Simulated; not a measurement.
# HfRe2: one candidate structure, part 2 of 3

Where does HfRe2 go from the start given, rutile type (P4_2/mnm, No. 136)?

DFT PBE, scalar-relativistic, plane waves, PAW. Earlier steps stand in the parts before.

## Step 4: Full relaxation

Contents of input.yaml:

```yaml
crystal:
  lattice:
    - [5.2227565006, 0.0, 0.0]
    - [0.0, 5.2227565006, 0.0]
    - [0.0, 0.0, 4.9922953955]
  atoms:
    - { symbol: Hf, position: [0.0, 0.0, 0.0] }
    - { symbol: Hf, position: [0.5, 0.5, 0.5] }
    - { symbol: Re, position: [0.3471463386, 0.3471463386, 0.0] }
    - { symbol: Re, position: [0.1528536614, 0.8471463386, 0.5] }
    - { symbol: Re, position: [0.6528536614, 0.6528536614, 0.0] }
    - { symbol: Re, position: [0.8471463386, 0.1528536614, 0.5] }
basis:
  ecutwfc: 420
kpoints:
  mp_grid: { grid: [8, 8, 8] }
hamiltonian:
  xc: pbe
scf:
  occupations: { method: gaussian, width: 0.1 }
output:
  forces: true
  stress: true
  eigenvalues: true
  write_density: true
  write_potential: true
  elf: true
  volumetric_format: npy
relax:
  adjacent_minimum: "off"
  f_tol: 0.01
  max_steps: 80
  cell: { stress_tol: 0.05 }
```

Run with:

```sh
$ dft run input.yaml --threads 1 --pin off --max-ram 2560MiB --backend cpu --events-out ev --progress --plain --runs-dir out
```

Standard output:

```text
Warning: RAYON_NUM_THREADS=1 ignored (pool sized by the plan → 1); use --threads N
Engine: dft, aarch64-unknown-linux-gnu
Pseudopotentials: kind: paw
Pseudopotential: Hf, paw, valence charge 26, recommended cutoff 420 eV (normal), Hf.paw
Pseudopotential: Re, paw, valence charge 15, recommended cutoff 420 eV (normal), Re.paw
Functional definition: PBE
  parameter kappa = 0.804
  parameter beta = 0.06672455060314922
  exchange = pbe_x(kappa = kappa, mu = beta*pi^2/3)
  correlation = pbe_c(beta = beta)
Crystal: 6 atoms, lattice volume = 136.176 Å³
Basis set: ecut = 420 eV, 2657 PW (Γ), exchange–correlation on 72×72×72 points (8 copies of the dense FFT grid, shifted against one another)
Bands: 68, of which v1, the nominal top of the filled ones, is band 56 counted from 1 (55 counted from 0)
Symmetry: 16 space group operations
Space group: P42/mnm (ITA 136), of the structure as read, at distance tolerance 5.1e-5 Å
k-points: 75 of 512
Non-local potential: Hf, projectors of the file, l = 0: 3, l = 1: 2, l = 2: 2, l = 3: 3
Non-local potential: Re, projectors of the file, l = 0: 3, l = 1: 2, l = 2: 2, l = 3: 1
PAW form: soft (Blöchl's): semilocal exchange-correlation on the pseudo side does not see the compensation charge
PAW one-centre angular grid: Hf, 590 points (default); XC on 64 Gauss nodes
PAW one-centre angular grid: Re, 590 points (default); XC on 64 Gauss nodes
Initial density: superposition of atomic densities (neutral atoms: chi_scale 0, normalization atom), corrected by the library's trained network
Initial wavefunctions: pseudopotential atomic-orbital guess
Functional: x = pbe(κ = 0.804, μ = 0.2195149727645171), c = pbe(β = 0.06672455060314922)
SCF iter   1: F=—  HF=-74903.274564 eV  |F-HF|=—  |Δ(HF+E_count)|=         —  Δρ=1.26e-2  dr2=2.63e-1  ethr=1.77e-3  ⟨swp⟩=4.9  Hψ=16561  notcnv=0
preconditioner: auto → Kerker (q_TF=auto, 2.641 Å⁻¹)  [metal: Δε(μ)=0.013 eV  Ē_g=8.263 eV  σ=0.100 eV  W_gap=0.07  n_scr=32 (ndim 8)  ℏωp=25.5 eV  f_vac=0.000  D(μ)=6.53/eV (n_scr^D=56)]
SCF iter   2: F=—  HF=-74903.231491 eV  |F-HF|=—  |Δ(HF+E_count)|=   4.31e-2  Δρ=5.98e-3  dr2=5.88e-2  ethr=2.34e-4  ⟨swp⟩=1.0  Hψ=5925  notcnv=0  defer=1
SCF iter   3: F=—  HF=-74903.221871 eV  |F-HF|=—  |Δ(HF+E_count)|=   9.62e-3  Δρ=1.06e-3  dr2=1.38e-3  ethr=5.25e-5  ⟨swp⟩=2.0  Hψ=6112  notcnv=0  defer=1
SCF iter   4: F=—  HF=-74903.221516 eV  |F-HF|=—  |Δ(HF+E_count)|=   3.55e-4  Δρ=6.17e-4  dr2=4.51e-4  ethr=1.23e-6  ⟨swp⟩=2.0  Hψ=8721  notcnv=0  defer=1
SCF iter   5: F=—  HF=-74903.221411 eV  |F-HF|=—  |Δ(HF+E_count)|=   1.04e-4  Δρ=2.31e-4  dr2=9.14e-5  ethr=4.03e-7  ⟨swp⟩=2.3  Hψ=6764  notcnv=0  defer=1
SCF iter   6: F=—  HF=-74903.221377 eV  |F-HF|=—  |Δ(HF+E_count)|=   3.44e-5  Δρ=5.37e-5  dr2=6.20e-6  ethr=8.16e-8  ⟨swp⟩=2.1  Hψ=6488  notcnv=0  defer=3
SCF iter   7: F=—  HF=-74903.221375 eV  |F-HF|=—  |Δ(HF+E_count)|=   1.48e-6  Δρ=1.06e-5  dr2=2.54e-7  ethr=5.54e-9  ⟨swp⟩=2.0  Hψ=8304  notcnv=0  defer=3
SCF iter   8: F=-74903.221375 eV  HF=-74903.221375 eV  |F-HF|=1.91e-8  |Δ(HF+E_count)|=   1.29e-8  Δρ=3.38e-6  dr2=2.23e-8  ethr=8.93e-11  ⟨swp⟩=12.4  Hψ=34847  notcnv=0
SCF 1 converged in 8 iterations: F = -74903.221375 eV  dr2 = 2.23e-8
relax step   1: F+E_penalty+E_count = -74903.22137525 eV  Δ(F+E_penalty+E_count) = +0.000e0 eV  max|allowed force component| = 3.169e-2 eV/Å  Δτ_max = 0.0000 Å  P = -0.081 GPa  Ω = 136.176 Å³  (8 SCF iters, dr2 threshold 1.00e-7 eV, accepted)
Crystal: 6 atoms, lattice volume = 136.272 Å³
Basis set: ecut = 420 eV, 2673 PW (Γ), exchange–correlation on 72×72×72 points (8 copies of the dense FFT grid, shifted against one another)
Initial density: handed on by an earlier stage of this run
Initial wavefunctions: those handed on with the density
iter 1 solved again at ethr=8.82e-7 eV; its pass at ethr=3.10e-3 eV (dr2=9.88e-4 eV) is discarded
SCF iter   1: F=—  HF=-74903.222497 eV  |F-HF|=—  |Δ(HF+E_count)|=         —  Δρ=1.05e-3  dr2=1.87e-3  ethr=8.82e-7  ⟨swp⟩=3.0  Hψ=24173  notcnv=0
eigensolver tolerance schedule calibrated: the retry pair's looser diagonalisation under-reported the residual by θ = 0.47 (0.13/decade); ethr = c·dr2/N_el runs at the constant in force after the calibration composes with the one it found (an armed cap, an earlier calibration), c = 5.7e-2
preconditioner: auto → Kerker (q_TF=auto, 2.641 Å⁻¹)  [metal: Δε(μ)=0.019 eV  Ē_g=8.214 eV  σ=0.100 eV  W_gap=0.11  n_scr=32 (ndim 8)  ℏωp=25.4 eV  f_vac=0.000  D(μ)=6.58/eV (n_scr^D=56)]
SCF iter   2: F=—  HF=-74903.222129 eV  |F-HF|=—  |Δ(HF+E_count)|=   3.68e-4  Δρ=6.09e-4  dr2=6.71e-4  ethr=8.82e-7  ⟨swp⟩=1.8  Hψ=5330  notcnv=0
SCF iter   3: F=—  HF=-74903.221929 eV  |F-HF|=—  |Δ(HF+E_count)|=   2.00e-4  Δρ=8.22e-5  dr2=1.29e-5  ethr=3.39e-7  ⟨swp⟩=2.0  Hψ=6736  notcnv=0
SCF iter   4: F=—  HF=-74903.221910 eV  |F-HF|=—  |Δ(HF+E_count)|=   1.91e-5  Δρ=4.80e-5  dr2=2.56e-6  ethr=6.50e-9  ⟨swp⟩=2.0  Hψ=9028  notcnv=0
iter 5 did not close the SCF: its close was put off for the readings that it lacked (scf_convergence_deferred on its scf_iter line)
SCF iter   5: F=-74903.221906 eV  HF=-74903.221906 eV  |F-HF|=1.57e-7  |Δ(HF+E_count)|=   3.30e-6  Δρ=1.69e-5  dr2=4.25e-7  ethr=1.29e-9  ⟨swp⟩=2.4  Hψ=9057  notcnv=0
SCF iter   6: F=-74903.221906 eV  HF=-74903.221906 eV  |F-HF|=1.07e-8  |Δ(HF+E_count)|=   4.30e-8  Δρ=4.55e-6  dr2=4.83e-8  ethr=2.15e-10  ⟨swp⟩=5.7  Hψ=30899  notcnv=0
SCF 2 converged in 6 iterations: F = -74903.221906 eV  dr2 = 4.83e-8
relax step   2: F+E_penalty+E_count = -74903.22190625 eV  Δ(F+E_penalty+E_count) = -5.310e-4 eV  max|allowed force component| = 1.287e-2 eV/Å  Δτ_max = 0.0000 Å  P = -0.311 GPa  Ω = 136.272 Å³  energy of the carried Pulay correction = -5.059e-5 eV  (6 SCF iters, dr2 threshold 6.00e-7 eV, accepted)
Crystal: 6 atoms, lattice volume = 135.996 Å³
iter 1 solved again at ethr=3.82e-7 eV; its pass at ethr=3.10e-3 eV (dr2=4.28e-4 eV) is discarded
SCF iter   1: F=—  HF=-74903.223370 eV  |F-HF|=—  |Δ(HF+E_count)|=         —  Δρ=5.32e-4  dr2=6.11e-4  ethr=3.82e-7  ⟨swp⟩=3.0  Hψ=21155  notcnv=0
preconditioner: auto → Kerker (q_TF=auto, 2.641 Å⁻¹)  [metal: Δε(μ)=0.024 eV  Ē_g=8.224 eV  σ=0.100 eV  W_gap=0.13  n_scr=32 (ndim 8)  ℏωp=25.5 eV  f_vac=0.000  D(μ)=6.67/eV (n_scr^D=72)]
SCF iter   2: F=—  HF=-74903.223260 eV  |F-HF|=—  |Δ(HF+E_count)|=   1.10e-4  Δρ=3.03e-4  dr2=2.10e-4  ethr=3.82e-7  ⟨swp⟩=1.7  Hψ=5342  notcnv=0
SCF iter   3: F=—  HF=-74903.223172 eV  |F-HF|=—  |Δ(HF+E_count)|=   8.75e-5  Δρ=5.62e-5  dr2=8.54e-6  ethr=1.87e-7  ⟨swp⟩=2.0  Hψ=6434  notcnv=0
SCF iter   4: F=—  HF=-74903.223169 eV  |F-HF|=—  |Δ(HF+E_count)|=   3.04e-6  Δρ=3.58e-5  dr2=2.14e-6  ethr=7.62e-9  ⟨swp⟩=2.0  Hψ=8984  notcnv=0
iter 5 did not close the SCF: its close was put off for the readings that it lacked (scf_convergence_deferred on its scf_iter line)
SCF iter   5: F=-74903.223168 eV  HF=-74903.223169 eV  |F-HF|=9.97e-8  |Δ(HF+E_count)|=   8.30e-7  Δρ=1.41e-5  dr2=3.29e-7  ethr=1.91e-9  ⟨swp⟩=2.0  Hψ=7472  notcnv=0
SCF iter   6: F=-74903.223169 eV  HF=-74903.223169 eV  |F-HF|=5.34e-9  |Δ(HF+E_count)|=   2.94e-8  Δρ=3.57e-6  dr2=2.88e-8  ethr=2.94e-10  ⟨swp⟩=6.0  Hψ=31207  notcnv=0
SCF 3 converged in 6 iterations: F = -74903.223169 eV  dr2 = 2.88e-8
relax step   3: F+E_penalty+E_count = -74903.22316853 eV  Δ(F+E_penalty+E_count) = -1.262e-3 eV  max|allowed force component| = 7.203e-3 eV/Å  Δτ_max = 0.0003 Å  P = +0.031 GPa  Ω = 135.996 Å³  energy of the carried Pulay correction = +9.408e-5 eV  (6 SCF iters, dr2 threshold 6.00e-7 eV, accepted)
Initial wavefunctions: pseudopotential atomic-orbital guess (no wavefunctions were taken with the density)
iter 1 solved again at ethr=4.85e-7 eV; its pass at ethr=3.10e-3 eV (dr2=5.43e-4 eV) is discarded
SCF iter   1: F=—  HF=-74903.223133 eV  |F-HF|=—  |Δ(HF+E_count)|=         —  Δρ=1.13e-5  dr2=4.42e-8  ethr=4.85e-7  ⟨swp⟩=3.0  Hψ=27196  notcnv=0
eigensolver tolerance schedule: the retry pair's looser diagonalisation over-reported the residual by 12286.63 of it (diagonalisation noise at an unbounded share of the residual, at the tolerance the schedule requests for it); recorded, not acted on — ethr = c·dr2/N_el stays at c = 1.0e-1
preconditioner: auto → Kerker (q_TF=auto, 2.641 Å⁻¹)  [metal: Δε(μ)=0.022 eV  Ē_g=8.220 eV  σ=0.100 eV  W_gap=0.13  n_scr=32 (ndim 8)  ℏωp=25.5 eV  f_vac=0.000  D(μ)=6.66/eV (n_scr^D=72)]
SCF iter   2: F=—  HF=-74903.223106 eV  |F-HF|=—  |Δ(HF+E_count)|=   2.65e-5  Δρ=5.97e-6  dr2=2.25e-8  ethr=3.95e-11  ⟨swp⟩=3.2  Hψ=12700  notcnv=0
SCF iter   3: F=—  HF=-74903.223107 eV  |F-HF|=—  |Δ(HF+E_count)|=   8.95e-9  Δρ=1.98e-6  dr2=6.54e-9  ethr=2.00e-11  ⟨swp⟩=2.0  Hψ=7941  notcnv=0
SCF iter   4: F=—  HF=-74903.223107 eV  |F-HF|=—  |Δ(HF+E_count)|=  5.68e-10  Δρ=7.85e-7  dr2=1.08e-9  ethr=5.84e-12  ⟨swp⟩=2.0  Hψ=7781  notcnv=0
SCF iter   5: F=—  HF=-74903.223107 eV  |F-HF|=—  |Δ(HF+E_count)|=  4.37e-10  Δρ=4.18e-7  dr2=2.06e-10  ethr=1.00e-12  ⟨swp⟩=2.0  Hψ=7297  notcnv=0
SCF iter   6: F=-74903.223107 eV  HF=-74903.223107 eV  |F-HF|=2.91e-11  |Δ(HF+E_count)|=  5.82e-11  Δρ=8.60e-8  dr2=1.02e-11  ethr=1.00e-12  ⟨swp⟩=5.4  Hψ=22311  notcnv=0
SCF 4 converged in 6 iterations: F = -74903.223107 eV  dr2 = 1.02e-11
relax step   4: F+E_penalty+E_count = -74903.22310650 eV  Δ(F+E_penalty+E_count) = +6.203e-5 eV  max|allowed force component| = 7.208e-3 eV/Å  Δτ_max = 0.0000 Å  P = +0.031 GPa  Ω = 135.996 Å³  stress off target by 3.28e-2 GPa  SCF on the basis re-selected at this cell (its energy is not comparable with the rows above)  (6 SCF iters)
basis re-selected at this cell: Δ(F+E_penalty+E_count) = +6.203e-5 eV, ΔP = +0.000 GPa vs the last step (what re-selecting the basis moved, of the pressure what is left beyond the Pulay correction that the steps carried, after the strain that the cell walked since its last selection, with what the two solves' SCF thresholds leave and, on support functions, any second-order correction that the steps lacked; it is no measure of the basis error at this ecutwfc). This SCF's stress stands 3.28e-2 GPa from its target on what of the cell is left free (relax.cell.stress_tol is 5.00e-2 GPa) and its largest allowed force component is 7.21e-3 eV/Å (relax.f_tol is 1.00e-2 eV/Å): within both
SCF converged after 6 iterations
Free energy (F): -74903.223107 eV
Harris-Foulkes:  -74903.223107 eV  (|F-HF|=2.91e-11)
Internal energy: -74903.189801 eV  (E = F + TS)
E sigma→0 (E₀):  -74903.206454 eV
Entropy (-TS):   -0.033306 eV (-5.551 meV/atom)
Fermi energy:    16.093454 eV
--- Per-component energies (eV) ---
  E_band       = -881.532337
  E_kinetic    = 3003.528687
  E_local      = -17442.016443  (includes V_loc(G=0)·N_el)
  E_nonlocal   = -2273.401655
  E_hartree    = 7652.370692
  E_xc         = -2203.720870
  E_vxc        = -1732.738126  (∫ρ·V_xc dr)
  E_paw        = -48499.503528  (= ΣΔE_a)
  E_vpaw       = 2258.354046  (= ΣTr[D̂ρ^β])
  E_aug_tail   = -0.000296  (compensation charges beyond the density's cutoff)
  E_ewald      = -15140.446388
  E_smearing   = -0.033306  (= −TS)
  E_closure    = 0.000000  (closes the sum)
  Σ components = -74903.223107   (vs F -74903.223107, Δ=0.00e0)
--- Forces (eV/Å), atoms counted from 1 ---
  atom   1  Hf     0.00000000    -0.00000000     0.00000000
  atom   2  Hf    -0.00000000    -0.00000000     0.00000000
  atom   3  Re    -0.00720809    -0.00720809     0.00000000
  atom   4  Re     0.00720809    -0.00720809     0.00000000
  atom   5  Re     0.00720809     0.00720809     0.00000000
  atom   6  Re    -0.00720809     0.00720809     0.00000000
  max |Σ_I F_I| component: 6.94e-18 eV/Å
--- Stress (GPa, compression-positive) ---
        0.032806       0.000000       0.000000
        0.000000       0.032806       0.000000
        0.000000       0.000000       0.028639
  P = ⅓ Tr σ = 0.0314 GPa (0.314 kbar)
--- Band table (eV; the first three rows and the last of 75) ---
  k-point 0: bands = ["-64.0383", "-64.0366", "-63.8325", "-63.8325", "-45.5646", "-45.5624", "-27.0073", "-26.9989", "-25.9631", "-25.9631", "-25.8341", "-25.7937", "-25.7542", "-25.7372", "-25.5618", "-25.5618", "-25.2710", "-25.2710", "-14.3840", "-14.3840", "-14.3401", "-14.3401", "-14.2334", "-14.2074", "4.4330", "4.4330", "4.4340", "4.4340", "4.4745", "4.4794", "4.4822", "4.4879", "4.4949", "4.4961", "4.4961", "4.4987", "4.4987", "4.5090", "8.7047", "11.0243", "12.0078", "12.3887", "12.4036", "12.4036", "12.6594", "13.2899", "13.2899", "13.5635", "13.5844", "13.9032", "13.9199", "14.5713", "15.2534", "15.7434", "15.7434", "16.8779", "16.8779", "16.8979", "16.9204", "17.1991", "17.1991", "17.2177", "17.2177", "17.7817", "18.2451", "18.2451", "18.7332", "19.7733"]
  k-point 1: bands = ["-64.0382", "-64.0367", "-63.8325", "-63.8325", "-45.5646", "-45.5626", "-27.0075", "-26.9997", "-25.9630", "-25.9630", "-25.8301", "-25.7927", "-25.7536", "-25.7379", "-25.5623", "-25.5623", "-25.2710", "-25.2710", "-14.3838", "-14.3838", "-14.3382", "-14.3382", "-14.2382", "-14.2142", "4.4331", "4.4331", "4.4340", "4.4340", "4.4744", "4.4789", "4.4827", "4.4880", "4.4959", "4.4973", "4.4973", "4.4986", "4.4986", "4.5090", "8.8360", "10.9998", "12.0249", "12.2020", "12.3489", "12.3489", "12.6388", "13.0419", "13.4208", "13.4208", "13.5456", "14.1293", "14.3355", "14.5740", "15.2463", "15.2463", "15.5400", "16.5178", "16.6642", "16.6642", "16.9286", "17.1223", "17.1223", "17.9655", "17.9655", "18.1357", "18.4056", "18.4056", "18.7571", "19.6991"]
  k-point 2: bands = ["-64.0380", "-64.0369", "-63.8325", "-63.8325", "-45.5646", "-45.5631", "-27.0078", "-27.0018", "-25.9629", "-25.9629", "-25.8199", "-25.7912", "-25.7517", "-25.7397", "-25.5633", "-25.5633", "-25.2711", "-25.2711", "-14.3836", "-14.3836", "-14.3336", "-14.3336", "-14.2494", "-14.2309", "4.4331", "4.4331", "4.4339", "4.4339", "4.4743", "4.4776", "4.4839", "4.4879", "4.4982", "4.4982", "4.4988", "4.5002", "4.5002", "4.5086", "9.2080", "10.9103", "11.8572", "12.1131", "12.2035", "12.2657", "12.2657", "13.0180", "13.5121", "13.6668", "13.6668", "13.9974", "14.5226", "14.6141", "14.6141", "14.6743", "16.0149", "16.2876", "16.2876", "16.7891", "16.9777", "17.0411", "17.0411", "18.4002", "18.6753", "18.6753", "18.7461", "19.1734", "19.1734", "19.5163"]
  k-point 74: bands = ["-64.0373", "-64.0373", "-63.8327", "-63.8327", "-45.5642", "-45.5642", "-27.0060", "-27.0060", "-25.9711", "-25.9711", "-25.7965", "-25.7965", "-25.7380", "-25.7380", "-25.5649", "-25.5649", "-25.2718", "-25.2718", "-14.3843", "-14.3843", "-14.3266", "-14.3266", "-14.2598", "-14.2598", "4.4322", "4.4322", "4.4323", "4.4323", "4.4753", "4.4753", "4.4872", "4.4872", "4.4976", "4.4976", "4.5045", "4.5045", "4.5056", "4.5056", "10.6737", "10.6737", "11.7411", "11.7411", "12.3404", "12.3404", "12.5641", "12.5641", "13.9368", "13.9368", "14.1625", "14.1625", "14.5657", "14.5657", "14.7392", "14.7392", "14.8923", "14.8923", "16.0181", "16.0181", "17.0626", "17.0626", "17.0788", "17.0788", "18.0413", "18.0413", "18.6657", "18.6657", "19.4950", "19.4950"]
--- Relaxed structure (3 steps of the walk, 3 accepted, 1 SCFs on fresh bases) ---
  F+E_penalty+E_count = -74903.22310650 eV   max|allowed force component| = 7.208e-3 eV/Å   (the final SCF, on the basis selected at the relaxed cell)
  cell:  # Å, volume = 135.9964 Å³
    - [5.211511805007485, -9.775605291988256e-35, 0.0]
    - [-9.775605291988256e-35, 5.211511805007485, 0.0]
    - [0.0, 0.0, 5.007258692001858]
  atoms:
    - { symbol: Hf, position: [-2.811140901818398e-21, -3.459865725315023e-21, 0.0] }
    - { symbol: Hf, position: [0.49999999999999994, 0.49999999999999994, 0.49999999999999994] }
    - { symbol: Re, position: [0.3471815599211512, 0.3471815599211512, 0.0] }
    - { symbol: Re, position: [0.1528184400788487, 0.8471815599211512, 0.49999999999999994] }
    - { symbol: Re, position: [0.6528184400788486, 0.6528184400788486, 0.0] }
    - { symbol: Re, position: [0.8471815599211512, 0.1528184400788487, 0.49999999999999994] }
```

It took 5.5 min on 1 thread of Arm Neoverse N1, shared host; peak memory 0.74 GiB.

Step by step:

| step | energy from step 1 (eV/cell) | largest force component (eV/Å) | pressure (GPa) | volume (Å³) |
| --- | --- | --- | --- | --- |
| 1 | 0.0000 | 0.0317 | -0.08 | 136.18 |
| 2 | -0.0005 | 0.0129 | -0.31 | 136.27 |
| 3 | -0.0018 | 0.0072 | 0.03 | 136.00 |
| 4 | -0.0017 | 0.0072 | 0.03 | 136.00 |

Step 1 is the start. Step 4 repeats the geometry before it on a plane-wave basis chosen anew for that cell, so its energy need not be comparable with the rows above.

|  | before | after | change |
| --- | --- | --- | --- |
| a (Å) | 5.223 | 5.212 | -0.2 % |
| b (Å) | 5.223 | 5.212 | -0.2 % |
| c (Å) | 4.992 | 5.007 | +0.3 % |
| volume (Å³/atom) | 22.70 | 22.67 | -0.1 % |
| shortest distance (Å) | 2.258 | 2.253 | -0.2 % |
| space group (0.01 Å) | P4_2/mnm | P4_2/mnm | same |

Forces and stress were held to the start's 16 operations: a distortion of lower symmetry was not tested.

Density in a lattice plane of the grid's cell (edges 5.21 and 5.21 Å, at 0.000 of the third edge), which holds Hf and Re.

Ten even steps from '0' (0.08 e/Å³) to '9' (35.59 e/Å³):
```
753100000000000000000135
321000000000000000000012
000000000000000000000000
000000000000000000000000
000000000000001111000000
000000000000011111100000
000000000000011111100000
000000000000001111100000
000000000000000111000000
000000000000000000000000
000000011100000000000000
000000111110000000000000
000000111111000000000000
000000111111000000000000
000000011110000000000000
000000000000000000000000
000000000000000000000000
321000000000000000000012
753100000000000000000135
984100000000000000000148
```
Columns run along the first of these edges and rows up along the second, over one cell in 24 and 20 even steps from the bottom left corner. Atoms in the plane (fractional): Hf at (1.00, 1.00), Re at (0.35, 0.35), Re at (0.65, 0.65).

ELF in the same plane.

Ten even steps from ' ' (0.05) to '@' (0.84):
```
@@@@@@%%==..  ..::--------::--------::::==##@@@@
@@@@%%++::    ..::----::::::::::----------**%%@@
****==..      ..::--::::....::::----==------++**
::..        ..::::::::..::--++******++====--::::
..        ..::::----::::--**%%%%%%%%##++====--::
::........::----==--::::++%%%%**++##%%**==------
--::::::::::----====----++%%##==--**%%##==::----
--------::::::----======++##%%##**%%%%**--::::--
------::::..::::----======++##%%%%%%##==::::::--
----::::..::--++++++++==--==++++++++--::..::::--
----::::::==##%%%%%%##++======----::::..::::----
----::::--**%%%%**##%%##++======----::::::------
------::==##%%**--==##%%++----====----::::::::::
::------==**%%##++**%%%%++::::--==----::........
..::--====++##%%%%%%%%**--::::----::::..        
::::::--====++******++--::..::::::::..        ..
****++------==----::::....::::--::..      ..==**
@@@@%%**----------::::::::::----::..    ::++%%@@
@@@@@@##==::::--------::--------::..  ..==%%@@@@
@@@@@@%%++::..::------------------::..::++%%@@@@
```
Columns run along the first of these edges and rows up along the second, over one cell in 24 and 20 even steps from the bottom left corner. Atoms in the plane (fractional): Hf at (1.00, 1.00), Re at (0.35, 0.35), Re at (0.65, 0.65).

Both are smooth fields of the valence electrons: close to the nuclei they are not physical.

The highest ELF values outside the cores: 0.50 between the atoms, 1.4 Å from Re; 0.48 beside Re, off the lines to its neighbours, 1.3 Å from Re.

(Continued in part 3 of 3.)
